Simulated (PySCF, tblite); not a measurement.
# C₃H₇BrF₂Si: geometry, infrared bands and NMR shifts

Wanted: the infrared bands and NMR shifts of C₃H₇BrF₂Si (`C[Si@H](Br)CC(F)F`), by calculation.

The runs use tblite 0.8.0 and PySCF 2.14.0, with density-fitted response routines of our own; the level of theory stands in each step. All values are computed, except where a source is named. Atoms are numbered from 0 throughout.

## Step 1: The molecule as given

14 atoms, charge 0, multiplicity 1; geometry from: force field or distance geometry start.

Bonds of the start (Å): C0–Si1 1.85, Si1–Br2 2.26, Si1–C3 1.85, C3–C4 1.50, C4–F5 1.38, C4–F6 1.40, C0–H7 1.12, C0–H8 1.09, C0–H9 1.12, Si1–H10 1.49, C3–H11 1.12, C3–H12 1.13, C4–H13 1.10.

## Step 2: Optimising the geometry with GFN2-xTB

Job settings and geometry (Å):

```
{"job": {"kind": "relax", "xc": "GFN2-xTB", "basis": "xTB"}, "charge": 0, "multiplicity": 1}
C      1.826500     0.647500     0.332100
Si     0.748600    -0.646800    -0.429700
Br     0.745900    -0.494000    -2.687200
C     -0.956400    -0.762500     0.267100
C     -1.771100     0.483400     0.095100
F     -1.133900     1.538700     0.720300
F     -1.973600     0.814300    -1.246200
H      2.060900     0.392800     1.400500
H      1.459400     1.667800     0.212500
H      2.808400     0.610700    -0.195100
H      1.394300    -1.956900    -0.143200
H     -1.513500    -1.588500    -0.243500
H     -0.929700    -1.004800     1.368300
H     -2.766600     0.297900     0.526800
```

The run is started by

```bash
> OMP_NUM_THREADS=1 python probes_run.py task.json out
```

One launch serves the whole session: the jobs run in the order shown.

What it wrote:

```text
step      E/eV     max force
  0    -688.58686    1.838
  1    -688.75405    0.788
  2    -688.80704    0.575
  3    -688.83763    0.447
  4    -688.85904    0.317
  5    -688.86799    0.215
  6    -688.87536    0.264
  7    -688.88049    0.203
  8    -688.88338    0.119
  9    -688.88509    0.105
 10    -688.88671    0.144
 11    -688.88837    0.153
 12    -688.88960    0.085
 13    -688.89032    0.072
 14    -688.89092    0.072
 15    -688.89170    0.107
 16    -688.89254    0.109
 17    -688.89318    0.091
 18    -688.89360    0.056
 19    -688.89398    0.073
 20    -688.89440    0.080
 21    -688.89480    0.062
 22    -688.89512    0.046
 23    -688.89544    0.050
 24    -688.89584    0.082
 25    -688.89630    0.081
 26    -688.89673    0.049
 27    -688.89710    0.059
 28    -688.89749    0.055
 29    -688.89802    0.079
 30    -688.89867    0.075
 31    -688.89927    0.076
 32    -688.89972    0.062
 33    -688.90012    0.061
 34    -688.90059    0.063
 35    -688.90118    0.073
 36    -688.90181    0.088
 37    -688.90238    0.066
 38    -688.90296    0.082
 39    -688.90379    0.111
 40    -688.90520    0.137
 41    -688.90717    0.188
 42    -688.90922    0.159
 43    -688.91107    0.115
 44    -688.91261    0.105
 45    -688.91447    0.144
 46    -688.91718    0.219
 47    -688.91595    0.463
 48    -688.92225    0.124
 49    -688.92475    0.098
 50    -688.93046    0.265
 51    -688.93337    0.203
 52    -688.93683    0.129
 53    -688.93948    0.105
 54    -688.94043    0.086
 55    -688.94193    0.127
 56    -688.94479    0.155
 57    -688.94631    0.134
 58    -688.94762    0.087
 59    -688.94885    0.072
 60    -688.95000    0.076
 61    -688.95089    0.078
 62    -688.95179    0.093
 63    -688.95285    0.102
 64    -688.95442    0.100
 65    -688.95567    0.101
 66    -688.95674    0.066
 67    -688.95732    0.053
 68    -688.95771    0.043
 69    -688.95794    0.039
 70    -688.95811    0.034
 71    -688.95827    0.028
 72    -688.95842    0.027
 73    -688.95856    0.033
 74    -688.95864    0.025
 75    -688.95870    0.019
 76    -688.95876    0.021
 77    -688.95884    0.022
 78    -688.95893    0.027
 79    -688.95900    0.026
 80    -688.95907    0.026
 81    -688.95917    0.032
 82    -688.95934    0.042
 83    -688.95958    0.043
 84    -688.95986    0.043
 85    -688.96009    0.037
 86    -688.96026    0.035
 87    -688.96040    0.032
 88    -688.96061    0.034
 89    -688.96100    0.043
 90    -688.96173    0.078
 91    -688.96270    0.122
 92    -688.96335    0.142
 93    -688.96397    0.203
 94    -688.96544    0.086
 95    -688.96643    0.090
 96    -688.95948    0.432
 97    -688.96800    0.090
 98    -688.96916    0.083
 99    -688.96673    0.468
100    -688.97208    0.058
101    -688.97388    0.083
102    -688.96806    0.581
103    -688.97662    0.105
104    -688.97816    0.130
105    -688.97319    0.622
106    -688.98151    0.132
107    -688.98331    0.166
108    -688.97976    0.558
109    -688.98817    0.178
110    -688.99055    0.171
111    -688.99003    0.540
112    -688.99724    0.113
113    -688.99937    0.107
114    -689.00114    0.339
115    -689.00328    0.138
116    -689.00437    0.123
117    -689.01020    0.124
118    -689.01286    0.154
119    -689.01692    0.162
120    -689.02037    0.146
121    -689.02304    0.138
122    -689.02472    0.110
123    -689.02610    0.082
124    -689.02698    0.099
125    -689.02769    0.132
126    -689.02831    0.075
127    -689.02897    0.056
128    -689.02994    0.061
129    -689.03137    0.081
130    -689.03275    0.099
131    -689.03455    0.108
132    -689.03638    0.144
133    -689.03692    0.237
134    -689.03883    0.105
135    -689.03976    0.111
136    -689.04075    0.099
137    -689.04164    0.092
138    -689.04214    0.045
139    -689.04267    0.057
140    -689.04300    0.052
141    -689.04336    0.056
142    -689.04381    0.038
143    -689.04418    0.051
144    -689.04452    0.034
145    -689.04471    0.044
146    -689.04489    0.027
147    -689.04499    0.030
148    -689.04511    0.029
149    -689.04524    0.031
150    -689.04542    0.030
151    -689.04556    0.028
152    -689.04564    0.028
153    -689.04565    0.035
154    -689.04571    0.018
155    -689.04574    0.016
156    -689.04578    0.014
157    -689.04580    0.013
158    -689.04583    0.011
159    -689.04585    0.010
160    -689.04586    0.010
161    -689.04587    0.010
```

The steps of the relaxation: (not every step is listed)

| step | energy from step 0 (eV) | largest force (eV/Å) |
| --- | --- | --- |
| 0 | 0.0000 | 1.8382 |
| 1 | -0.1672 | 0.7884 |
| 2 | -0.2202 | 0.5748 |
| 3 | -0.2508 | 0.4474 |
| 4 | -0.2722 | 0.3168 |
| 5 | -0.2811 | 0.2148 |
| 6 | -0.2885 | 0.2639 |
| 7 | -0.2936 | 0.2025 |
| 8 | -0.2965 | 0.1194 |
| 22 | -0.3083 | 0.0461 |
| 36 | -0.3149 | 0.0885 |
| 50 | -0.3436 | 0.2650 |
| 64 | -0.3676 | 0.0999 |
| 78 | -0.3721 | 0.0269 |
| 92 | -0.3765 | 0.1419 |
| 106 | -0.3946 | 0.1324 |
| 120 | -0.4335 | 0.1465 |
| 134 | -0.4520 | 0.1049 |
| 148 | -0.4583 | 0.0287 |
| 156 | -0.4589 | 0.0136 |
| 157 | -0.4589 | 0.0128 |
| 158 | -0.4590 | 0.0109 |
| 159 | -0.4590 | 0.0102 |
| 160 | -0.4590 | 0.0100 |
| 161 | -0.4590 | 0.0099 |

Distances of close pairs at the start and the end, largest changes first:

| bond | before (Å) | after (Å) | change (Å) |
| --- | --- | --- | --- |
| Si1–C3 | 1.846 | 1.911 | +0.065 |
| C0–Si1 | 1.849 | 1.889 | +0.040 |
| C3–H12 | 1.128 | 1.090 | -0.038 |
| C4–F6 | 1.396 | 1.359 | -0.037 |
| C0–H7 | 1.123 | 1.086 | -0.037 |
| Si1–H10 | 1.488 | 1.456 | -0.032 |
| C3–H11 | 1.120 | 1.091 | -0.029 |
| C0–H9 | 1.115 | 1.087 | -0.028 |

The next job starts from the end point, and lists it.

## Step 3: Infrared spectrum with GFN2-xTB

Job settings and geometry (Å):

```
{"job": {"kind": "ir", "xc": "GFN2-xTB", "basis": "xTB"}, "charge": 0, "multiplicity": 1}
C      1.716907     0.898359    -0.451781
Si     0.829245    -0.727116    -0.080754
Br     1.423880    -2.212332    -1.643645
C     -1.064083    -0.579983    -0.289999
C     -1.663280     0.275082     0.796726
F     -1.341594    -0.209312     2.025067
F     -1.157058     1.535666     0.760865
H      1.515313     1.640609     0.314847
H      1.399644     1.315344    -1.406121
H      2.792618     0.749173    -0.498763
H      1.169077    -1.349726     1.190696
H     -1.325301    -0.136796    -1.251602
H     -1.535989    -1.561602    -0.242336
H     -2.760057     0.362161     0.754633
```

What it wrote:

```text
mode    cm-1     km/mol
  1      21.8      8.37
  2      76.2      0.09
  3     104.3     11.97
  4     112.7      3.61
  5     135.2      3.46
  6     158.3      9.87
  7     192.8     17.21
  8     344.2      0.48
  9     396.6     32.41
 10     462.5      4.94
 11     593.8     23.19
 12     606.7     70.80
 13     663.4    178.11
 14     706.8      9.85
 15     762.2      5.42
 16     801.6    104.57
 17     827.5    121.76
 18     837.3    149.06
 19     945.6     66.82
 20     970.2    203.69
 21    1118.4     80.93
 22    1151.2     27.43
 23    1244.8    160.13
 24    1279.3     18.53
 25    1300.1     10.16
 26    1374.7     27.69
 27    1441.6      4.00
 28    1457.5      2.01
 29    1463.6      2.37
 30    2330.9    220.41
 31    2896.0     51.48
 32    2989.4     15.12
 33    2997.9     19.94
 34    3014.1     16.44
 35    3034.8     16.66
 36    3046.5      4.43
```

The strongest bands and the atoms that carry them (share of the mass-weighted mode):

| cm⁻¹ | km/mol | atoms |
| --- | --- | --- |
| 663 | 178.1 | H10 73 %, Si1 11 % |
| 802 | 104.6 | Si1 28 %, C0 20 %, C3 17 %, H12 12 % |
| 828 | 121.8 | H8 36 %, H7 29 %, C0 17 % |
| 837 | 149.1 | H9 43 %, H7 20 %, C0 16 % |
| 970 | 203.7 | C4 41 %, F6 17 %, H12 16 %, F5 12 % |
| 1118 | 80.9 | C4 43 %, H13 21 % |
| 1245 | 160.1 | C3 29 %, C4 22 %, H12 19 %, H11 15 % |
| 2331 | 220.4 | H10 97 % |

## Step 4: Nuclear shieldings: PBE0/pcSseg-1

Settings changed since step 3:

```diff
@@ -1,2 +1,2 @@
-{"job": {"kind": "ir", "xc": "GFN2-xTB", "basis": "xTB"}, "charge": 0, "multiplicity": 1}
+{"job": {"kind": "nmr", "xc": "PBE0", "basis": "pcSseg-1"}, "charge": 0, "multiplicity": 1}
 C      1.716907     0.898359    -0.451781
```

Method: GIAO PBE0/pcSseg-1 NMR shielding, non-relativistic, gas phase.

What it wrote:

```text
coarse grid: 57192 points
cycle   1  E = -3180.7676979436  dE = -5.584e-01  |g| = 9.888e-01  |ddm| = 3.344e+00
cycle   2  E = -3180.7104406848  dE =  5.726e-02  |g| = 1.030e+00  |ddm| = 1.008e+00
cycle   3  E = -3180.8686439473  dE = -1.582e-01  |g| = 2.002e-01  |ddm| = 6.467e-01
cycle   4  E = -3180.8739249317  dE = -5.281e-03  |g| = 4.855e-02  |ddm| = 1.174e-01
cycle   5  E = -3180.8743387171  dE = -4.138e-04  |g| = 9.987e-03  |ddm| = 4.042e-02
cycle   6  E = -3180.8743618822  dE = -2.317e-05  |g| = 1.430e-03  |ddm| = 9.167e-03
cycle   7  E = -3180.8743622729  dE = -3.908e-07  |g| = 5.871e-04  |ddm| = 2.166e-03
final grid: 119440 points
cycle   8  E = -3180.8742735196  dE = -2.087e-08  |g| = 6.582e-04  |ddm| = 1.867e-03
cycle   9  E = -3180.8742734705  dE =  4.918e-08  |g| = 7.861e-04  |ddm| = 1.708e-03
cycle  10  E = -3180.8742736460  dE = -1.755e-07  |g| = 5.610e-05  |ddm| = 9.405e-04
cycle  11  E = -3180.8742736465  dE = -4.811e-10  |g| = 5.898e-06  |ddm| = 5.175e-05
converged SCF energy = -3180.8742736465

GIAO shielding tensors (ppm)
atom      isotropic    diamagn.    paramagn.     s11        s22        s33       span
  0 C      181.403     253.773     -72.371    170.102    181.762    192.344     22.241
  1 Si     337.419     877.809    -540.390    290.211    352.893    369.154     78.943
  2 Br    2702.919    3125.038    -422.119   2556.808   2691.835   2860.114    303.306
  3 C      154.227     256.251    -102.024    137.278    141.782    183.620     46.342
  4 C       64.671     237.504    -172.833     43.880     68.450     81.685     37.805
  5 F      293.152     475.227    -182.074    191.195    325.397    362.865    171.670
  6 F      296.583     476.945    -180.362    195.922    325.813    368.014    172.093
  7 H       30.932      31.058      -0.126     25.526     29.079     38.192     12.666
  8 H       30.919      30.707       0.212     27.610     28.658     36.490      8.881
  9 H       30.980      28.526       2.453     25.939     28.950     38.049     12.110
 10 H       25.992      28.248      -2.256     21.516     25.189     31.272      9.756
 11 H       30.108      31.890      -1.782     26.738     29.680     33.906      7.168
 12 H       29.960      30.500      -0.540     25.470     30.079     34.330      8.861
 13 H       25.287      26.764      -1.477     22.798     22.973     30.090      7.293
```

It took 58 s on 1 thread of Arm Neoverse N1, shared host; peak memory 0.97 GiB.

The references, computed at this level on geometries of the same kind, shield at (ppm): 1H TMS 31.72, 13C TMS 186.9, 29Si TMS 349.2, 19F CFCl3 170.9, 79Br HBr 2622. Their shielding less the atom's gives the shift. The references are single molecules in the gas phase, so shifts against H2O, NH3, PH3, H3PO4 or CFCl3 are not on the usual liquid scales and can be off by tens of ppm. Atoms listed in one row are averaged.

| atoms | environment | σ (ppm) | δ (ppm) | δ scaled to CDCl3 |
| --- | --- | --- | --- | --- |
| C4 | sp3 CH bonded to 2 F | 64.7 | 122.3 | 117.4 |
| C3 | sp3 CH2 bonded to Si | 154.2 | 32.7 | 30.0 |
| C0 | methyl carbon bonded to Si | 181.4 | 5.5 | 3.5 |
| H13 | hydrogen on an sp3 CH bonded to 2 F | 25.29 | 6.43 | 6.17 |
| H10 | hydrogen on a silicon bonded to 2 C, Br | 25.99 | 5.72 | – |
| H12 | hydrogen on an sp3 CH2 bonded to Si | 29.96 | 1.76 | 1.76 |
| H11 | hydrogen on an sp3 CH2 bonded to Si | 30.11 | 1.61 | 1.62 |
| H7, H8, H9 | hydrogen on a methyl carbon bonded to Si | 30.94 | 0.77 | 0.83 |
| Si1 | silicon bonded to 2 C, Br, H | 337.4 | 11.7 | – |
| Br2 | bromine bonded to Si | 2703 | -81 | – |
| F5 | fluorine of a CF2 group | 293.2 | -122.2 | – |
| F6 | fluorine of a CF2 group | 296.6 | -125.6 | – |

The scaled column applies a straight-line fit of computed shieldings to shifts measured in CDCl3, with any fitted terms for Cl, Br or S neighbours, and one for carbons that bear F (root-mean-square error 0.16 ppm for H, 1.9 ppm for C).

Charges from the same density, by scheme (e):

| atoms | Mulliken | IAO | Hirshfeld | ESP fit |
| --- | --- | --- | --- | --- |
| C0 | -0.62 | -0.72 | -0.21 | -0.54 |
| Si1 | 0.86 | 0.89 | 0.36 | 0.47 |
| Br2 | -0.40 | -0.29 | -0.14 | -0.21 |
| C3 | -0.57 | -0.58 | -0.18 | -0.53 |
| C4 | 0.47 | 0.45 | 0.15 | 0.56 |
| F5 | -0.30 | -0.31 | -0.10 | -0.25 |
| F6 | -0.31 | -0.31 | -0.10 | -0.26 |

Mayer bond orders: C0–Si1 0.99, Si1–Br2 0.89, Si1–C3 0.86, C3–C4 1.03, C4–F5 0.94, C4–F6 0.94.

Orbitals, density, ELF and potential are computed afterwards from the orbital file.

Frontier orbitals at PBE0/pcSseg-1, with the share of their density that lies nearest to each atom:

| orbital | energy (eV) | lies on |
| --- | --- | --- |
| HOMO | -8.19 | Br2 77 %; C3 8 % |
| LUMO | 0.35 | Si1 31 %; Br2 23 %; H10 12 % |

ELF in a plane through or near 7 of the atoms.

Ten even steps from '0' (0.00) to '9' (1.00):
```
0000000000000000000000000000
0000000000000000000000000000
0000000000000000000000000000
0000000000000000000000000000
0000000001100000111000000000
0000000038971025676300000000
0000000159993058788300000000
0000256558873058766136830000
0000799938453001352899980000
0000699865885344783899980000
0000155447832586597478840000
0000000003200593145100000000
0000013456764466899820000000
0000157872376203899940000000
0000258827647400399810000000
0000147843368620001000000000
0000024677887620000000000000
0000001235554200000000000000
0000000011211000000000000000
0000000000000000000000000000
```
The map spans 10.9 Å across and 10.4 Å up, centred on the molecule. Atoms in the plane (x, y in Å): C0 (-1.8, 0.7), Br2 (-1.7, -2.6), C3 (1.0, -0.7), C4 (1.8, 0.5), F6 (1.2, 1.7), H12 (1.5, -1.6), H13 (2.8, 0.5).

On the surface of density 0.002 e/bohr³ the electrostatic potential runs from -0.69 V near F5 to 1.31 V near H13.

## Step 5: Outcome

```
                                                              quantity                             value
                             strongest single infrared mode (GFN2-xTB)             2331 cm⁻¹, 220 km/mol
                                          zero-point energy (GFN2-xTB)                     59.8 kcal/mol
                                13C shifts against TMS (PBE0/pcSseg-1)              122.3, 32.7, 5.5 ppm
1H shifts against TMS (PBE0/pcSseg-1, means over atoms taken as alike)  6.43, 5.72, 1.76, 1.61, 0.77 ppm
                               29Si shifts against TMS (PBE0/pcSseg-1)                          11.7 ppm
                               79Br shifts against HBr (PBE0/pcSseg-1)                           -81 ppm
                              19F shifts against CFCl3 (PBE0/pcSseg-1)                -122.2, -125.6 ppm
                                 surface potential, least and greatest                -0.69 V and 1.31 V
```

In words: The optimisation took 161 steps and gained 0.459 eV; among the close pairs (by a distance rule), Si1–C3 changed most, from 1.846 to 1.911 Å. No mode is imaginary among the 36: a minimum at this level. The strongest single mode, at 2331 cm⁻¹, moves mainly H10. Unscaled tight-binding wavenumbers are off by several per cent, some by more. Its intensities can rank the bands wrongly. The most deshielded hydrogen is H13 (hydrogen on an sp3 CH bonded to 2 F), at 6.43 ppm: its carbon carries F, which withdraws density. At PBE0/pcSseg-1: The largest span, 303 ppm, is at Br2, where the paramagnetic term is -422 ppm. Spin-orbit coupling is left out, which matters for shieldings and couplings at and beside the heavy atoms.
